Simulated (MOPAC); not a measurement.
# PM6-D3H4 run of C2H9NSi (SMILES CN(C)[SiH3])

Aim: the vertical ionisation energy of C2H9NSi at PM6-D3H4, from 2 runs. 

Program for the calculation: MOPAC 23.2.5.

4 further runs of the same task are left out: 2 that didn't finish, 2 set aside as unsound or not needed.

### 1 Starting point

C2H9NSi: 13 atoms, total charge 0, spin state singlet. As SMILES, `CN(C)[SiH3]`. Geometry: optimised at PM6-D3H4.

Bond lengths: C1–N2 1.484 Å, N2–C3 1.485 Å, N2–Si4 1.736 Å, C1–H5 1.120 Å, C1–H6 1.121 Å, C1–H7 1.121 Å, C3–H8 1.121 Å, C3–H9 1.120 Å, C3–H10 1.121 Å, Si4–H11 1.472 Å, Si4–H12 1.475 Å, Si4–H13 1.475 Å. Some angles: C1–N2–C3 112.8°, C1–N2–Si4 123.7°, C3–N2–Si4 123.4°, N2–C1–H5 110.2°, N2–C1–H6 109.8°, N2–C1–H7 109.7°, N2–C3–H8 109.8°, N2–C3–H9 110.2°, N2–C3–H10 109.7°, N2–Si4–H11 112.7°.

### 2 The harmonic vibrations at PM6-D3H4

job.mop reads:

```
THERMO(200,600,200) FORCE PM6-D3H4 AUX(PRECISION=9) THREADS=1


C -0.866093 1 1.092066 1 -0.596594 1
N -0.005237 1 0.062014 1 0.037089 1
C 1.295469 1 0.607049 1 0.501479 1
Si -0.431946 1 -1.617093 1 0.146177 1
H -0.347021 1 1.538294 1 -1.483587 1
H -1.100727 1 1.899747 1 0.143962 1
H -1.826369 1 0.624220 1 -0.937777 1
H 1.122629 1 1.372445 1 1.301652 1
H 1.845529 1 1.078402 1 -0.353128 1
H 1.923937 1 -0.221202 1 0.921933 1
H 0.013992 1 -2.392711 1 -1.022415 1
H -1.898853 1 -1.736615 1 0.237866 1
H 0.200924 1 -2.199669 1 1.343882 1
```

Launch:

```console
mopac job.mop
```

job.out:

```text
MOPAC v23.2.5
PM6-D3H4 CALCULATION RESULTS
[...]
           Empirical Formula: C2 H9 N Si  =    13 atoms
      MOLECULAR POINT GROUP   :   Cs
[...]
 DIPOLE           X         Y         Z       TOTAL
 POINT-CHG.    -0.420     0.635    -0.036     0.762
 HYBRID        -0.657     0.988    -0.026     1.187
 SUM           -1.077     1.623    -0.062     1.949
          GRADIENT NORM =   0.09904
[...]
          ZERO POINT ENERGY      62.255 KCAL/MOL
[...]
 FREQUENCY            88.94         Si 4 -- H 11         +17.5% (415.9%)      0.0%
[...]
 FREQUENCY           109.28         C  1 -- H  5         +15.6% (372.7%)      7.6%
[...]
 FREQUENCY          2639.37         C  1 -- H  6         +26.1% ( 52.9%)     98.6%
[...]
 FREQUENCY          2639.99         C  1 -- H  7         +32.7% ( 59.3%)     99.7%
[...]
 FREQUENCY          2817.12         C  3 -- H 10         +19.6% ( 41.6%)     97.3%
[...]
 FREQUENCY          2817.54         C  1 -- H  5         +19.4% ( 41.4%)     97.6%
[...]
   TEMP. (K)   PARTITION FUNCTION   H.O.F.    ENTHALPY  HEAT CAPACITY ENTROPY
                                   KCAL/MOL   CAL/MOLE    CAL/K/MOL  CAL/K/MOL
 298.00  VIB.     0.4606D+02                  2654.3894    17.4101    16.5181
         ROT.     0.8494D+05                   888.2803     2.9808    25.5350
         INT.     0.3912D+07                  3542.6697    20.3909    42.0531
         TRA.     0.6303D+27                  1480.4672     4.9680    38.8656
         TOT.                       -2.823    5023.1368    25.3589    80.9187
 200.00  VIB.     0.1036D+02                  1228.7539    11.8389    10.7906
         ROT.     0.4670D+05                   596.1613     2.9808    24.3463
[...]
           FORCE CONSTANT IN CARTESIAN COORDINATES (Millidynes/A)
    ATOM   CHEMICAL       X               Y               Z
   NUMBER   SYMBOL  FORCE CONSTANT  FORCE CONSTANT  FORCE CONSTANT
      1       C        7.182638        6.456380        5.824137
      2       N        8.565444        8.973748        1.382165
      3       C        6.648239        6.990780        5.824136
      4      Si        5.342476        6.114970        4.343486
      5       H        1.231456        1.419961        2.866982
      6       H        1.216275        1.338983        2.951002
      7       H        1.224907        3.656517        0.599064
      8       H        0.960291        1.594945        2.951024
      9       H        1.000213        1.651219        2.866966
     10       H        4.075129        0.806303        0.599055
[...]
 * JOB ENDED NORMALLY *
[...]
```

Wall time 0.32 s (1 thread of Arm Neoverse N1, shared host).

### 3 The doublet cation: the energy at PM6-D3H4

run.mop reads:

```
PM6-D3H4 CHARGE=1 UHF 1SCF DISP AUX(PRECISION=6) T=10M THREADS=1
job C2H9NSi

C     -0.866093 +1     1.092066 +1    -0.596594 +1
N     -0.005237 +1     0.062014 +1     0.037089 +1
C      1.295469 +1     0.607049 +1     0.501479 +1
Si    -0.431946 +1    -1.617093 +1     0.146177 +1
H     -0.347021 +1     1.538294 +1    -1.483587 +1
H     -1.100727 +1     1.899747 +1     0.143962 +1
H     -1.826369 +1     0.624220 +1    -0.937777 +1
H      1.122629 +1     1.372445 +1     1.301652 +1
H      1.845529 +1     1.078402 +1    -0.353128 +1
H      1.923937 +1    -0.221202 +1     0.921933 +1
H      0.013992 +1    -2.392711 +1    -1.022415 +1
H     -1.898853 +1    -1.736615 +1     0.237866 +1
H      0.200924 +1    -2.199669 +1     1.343882 +1
```

Launch:

```console
mopac run.mop
```

run.out, cut to the lines that bear on the results:

```text
MOPAC v23.2.5
PM6-D3H4 CALCULATION RESULTS
[...]
           Empirical Formula: C2 H9 N Si  =    13 atoms
      MOLECULAR POINT GROUP   :   Cs
[...]
     SCF FIELD WAS ACHIEVED
[...]
                              SUM =        183.75497 KCAL/MOL = FINAL HEAT OF FORMATION
          TOTAL ENERGY            =       -612.14884 EV
          ELECTRONIC ENERGY       =      -2317.26587 EV
          CORE-CORE REPULSION     =       1705.11703 EV
          COSMO AREA              =        129.79 SQUARE ANGSTROMS
          COSMO VOLUME            =        121.79 CUBIC ANGSTROMS
          IONIZATION POTENTIAL    =         15.656349 EV
          ALPHA SOMO LUMO (EV)    =        -15.656 -5.110
          BETA  SOMO LUMO (EV)    =        -15.715 -7.452
          NO. OF ALPHA ELECTRONS  =         13
          NO. OF BETA  ELECTRONS  =         12
          MOLECULAR WEIGHT        =         75.1853         POINT GROUP:  Cs
[...]
                             CARTESIAN COORDINATES
   1    C       -0.866093000     1.092066000    -0.596594000
[...]
              NET ATOMIC CHARGES AND DIPOLE CONTRIBUTIONS
  ATOM NO.   TYPE          CHARGE      No. of ELECS.   s-Pop       p-Pop       d-Pop
    1          C          -0.408624        4.4086     1.11624     3.29238
    2          N          -0.007182        5.0072     1.52958     3.47760
    3          C          -0.408822        4.4088     1.11625     3.29257
    4         Si           0.509777        3.4902     1.17431     1.71397     0.60194
    5          H           0.227561        0.7724     0.77244
    6          H           0.229101        0.7709     0.77090
    7          H           0.217633        0.7824     0.78237
    8          H           0.229907        0.7701     0.77009
    9          H           0.226803        0.7732     0.77320
   10          H           0.217546        0.7825     0.78245
   11          H          -0.000966        1.0010     1.00097
   12          H          -0.016691        1.0167     1.01669
[...]
 DIPOLE           X         Y         Z       TOTAL
 POINT-CHG.     0.451     1.451    -0.235     1.537
 HYBRID         0.292     1.109    -0.092     1.151
 SUM            0.743     2.560    -0.326     2.685
[...]
                    (S**2)  =    0.762400
[...]
 * JOB ENDED NORMALLY *
[...]
```

It took 0.06 s on 1 thread of Arm Neoverse N1, shared host.

### 4 What came out

Level: PM6-D3H4.

| quantity | value |
| --- | --- |
| run 2, PM6-D3H4: heat of formation | -2.8 kcal/mol |
| run 2, PM6-D3H4: lowest harmonic wavenumber | 89 cm⁻¹ |
| run 2, PM6-D3H4: highest harmonic wavenumber | 2818 cm⁻¹ |
| run 2, PM6-D3H4: zero-point energy | 260.5 kJ/mol |
| doublet cation: total energy | -22.49605 Eh |
| doublet cation: HOMO energy (over α and β) | -15.66 eV |
| doublet cation: LUMO energy (over α and β) | -7.45 eV |
| doublet cation: dispersion energy | -3.90 kJ/mol |
| doublet cation: heat of formation | 183.8 kcal/mol |
| doublet cation: ⟨S²⟩ | 0.762 |
| vertical ionisation energy (to the doublet cation) | 8.091 eV |

What this shows: Removing an electron at fixed nuclei costs 8.09 eV (781 kJ/mol). All 33 modes (run 2, PM6-D3H4) are real, so the shape is a minimum at this level.
